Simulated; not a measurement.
**CuF2, rutile type: one geometry, two states**

An SCF can end in more than one state. Here CuF2, rutile type, a structure type of another compound, with these elements put in, is run from each state found earlier: which lies lowest, and what else changes?

Program: an electronic-structure code. Level of theory: DFT, r2SCAN, plane waves, PAW. These are calculated values, not measurements.

## Step 1: Geometry

It takes space group P4_2/mnm (No. 136, tetragonal). Conventional cell: a = 4.883 Å, b = 4.883 Å, c = 3.210 Å, α = 90.00°, β = 90.00°, γ = 90.00°. Around Cu (site symmetry mmm) lie 6 F at 2.10 Å. F (site symmetry m2m) has 3 Cu at 2.10 Å as nearest neighbours.

Symmetry-reduced, conventional setting; the input below types the cell that was run:

```cif
data_structure
_symmetry_space_group_name_H-M 'P4_2/mnm'
_symmetry_Int_Tables_number 136
_cell_length_a 4.8830
_cell_length_b 4.8830
_cell_length_c 3.2098
_cell_angle_alpha 90.000
_cell_angle_beta 90.000
_cell_angle_gamma 90.000
_cell_volume 76.53
loop_
_atom_site_label
_atom_site_type_symbol
_atom_site_symmetry_multiplicity
_atom_site_Wyckoff_symbol
_atom_site_fract_x
_atom_site_fract_y
_atom_site_fract_z
_atom_site_occupancy
Cu1 Cu 2 a 0.00000 0.00000 0.00000 1
F1 F 4 f 0.30400 0.30400 0.00000 1
```

The states: A, Cu1 up, Cu2 down (collinear spin); B, Cu1 up, Cu2 up (collinear spin). Each run reads its own saved solution as saved_state.

## Step 2: Run from state A

The input, input.yaml:

```yaml
crystal:
  lattice:
    - [4.88297466, 0.0, 0.0]
    - [0.0, 4.88297466, 0.0]
    - [0.0, 0.0, 3.20983158]
  atoms:
    - { symbol: Cu, position: [0.0, 0.0, 0.0], spin: 1.0 }
    - { symbol: Cu, position: [0.5, 0.5, 0.5], spin: -1.0 }
    - { symbol: F, position: [0.304, 0.304, 0.0] }
    - { symbol: F, position: [0.696, 0.696, 0.0] }
    - { symbol: F, position: [0.804, 0.196, 0.5] }
    - { symbol: F, position: [0.196, 0.804, 0.5] }
kpoints:
  mp_grid: { grid: [5, 5, 7], shift: [0, 0, 0] }
magnetization:
  spin_polarized: true
scf:
  occupations: { method: fermi_dirac, width: 0.0355 }
  lower_state_search: "off"
  max_iter: 200
hamiltonian:
  pseudopotentials: { kind: paw }
  xc: r2scan
basis:
  ecutwfc: 500
  fft_grid_basis: typed
output:
  forces: true
  stress: true
  eigenvalues: true
  bader: true
  populations: true
  elf: true
  write_potential: true
  volumetric_format: npy
  dos:
    e_range: [-12, 8]
    de: 0.05
    projected: { site_lists: { Cu: [Cu], F: [F] } }
checkpoint:
  read: saved_state
```

## Step 4: Run from state B

Edit input.yaml of step 2 so:

```diff
@@ -7,3 +7,3 @@
     - { symbol: Cu, position: [0.0, 0.0, 0.0], spin: 1.0 }
-    - { symbol: Cu, position: [0.5, 0.5, 0.5], spin: -1.0 }
+    - { symbol: Cu, position: [0.5, 0.5, 0.5], spin: 1.0 }
     - { symbol: F, position: [0.304, 0.304, 0.0] }
@@ -14,2 +14,16 @@
   mp_grid: { grid: [5, 5, 7], shift: [0, 0, 0] }
+  band_path:
+    path:
+      - [0.0, 0.0, 0.0]
+      - [0.0, 0.5, 0.0]
+      - [0.5, 0.5, 0.0]
+      - [0.0, 0.0, 0.0]
+      - [0.0, 0.0, 0.5]
+      - [0.0, 0.5, 0.5]
+      - [0.5, 0.5, 0.5]
+      - [0.0, 0.0, 0.5]
+      - [0.0, 0.5, 0.0]
+      - [0.0, 0.5, 0.5]
+      - [0.5, 0.5, 0.0]
+    npoints: 6
 magnetization:
```

(Steps that only read results are left out.)

Q: Predict the outcome of this session. Wanted: for each run, free energy; largest site moment; size of the net moment; gap; pressure; largest force.

The runs gave:

```
state  free energy (meV/atom)  largest site moment (μB)  size of the net moment (μB/cell)    gap (eV)  pressure (GPa)  largest force (eV/Å)  SCF cycles
    A                    25.0                      0.76                              0.00  narrow gap           -11.8                  0.73          11
    B                     0.0                      0.77                              2.00  half-metal           -12.2                  0.35          13
```

What this shows: State B wins by 25.0 meV per atom over A. They differ in kind: A is a narrow gap, B is a half-metal. Every run converged, so convergence alone does not show that a state is the lowest.

Limits of this run: a 3d oxide or halide that comes out metallic without a U or exact exchange, which may be an insulator in nature; the gap is not wide against the smearing.

Time and hardware: of two timed runs behind this (inputs of 6 atoms), the shorter took 61 s of wall time and the longer 65 s, on one thread (processor not recorded). The program was a development build.
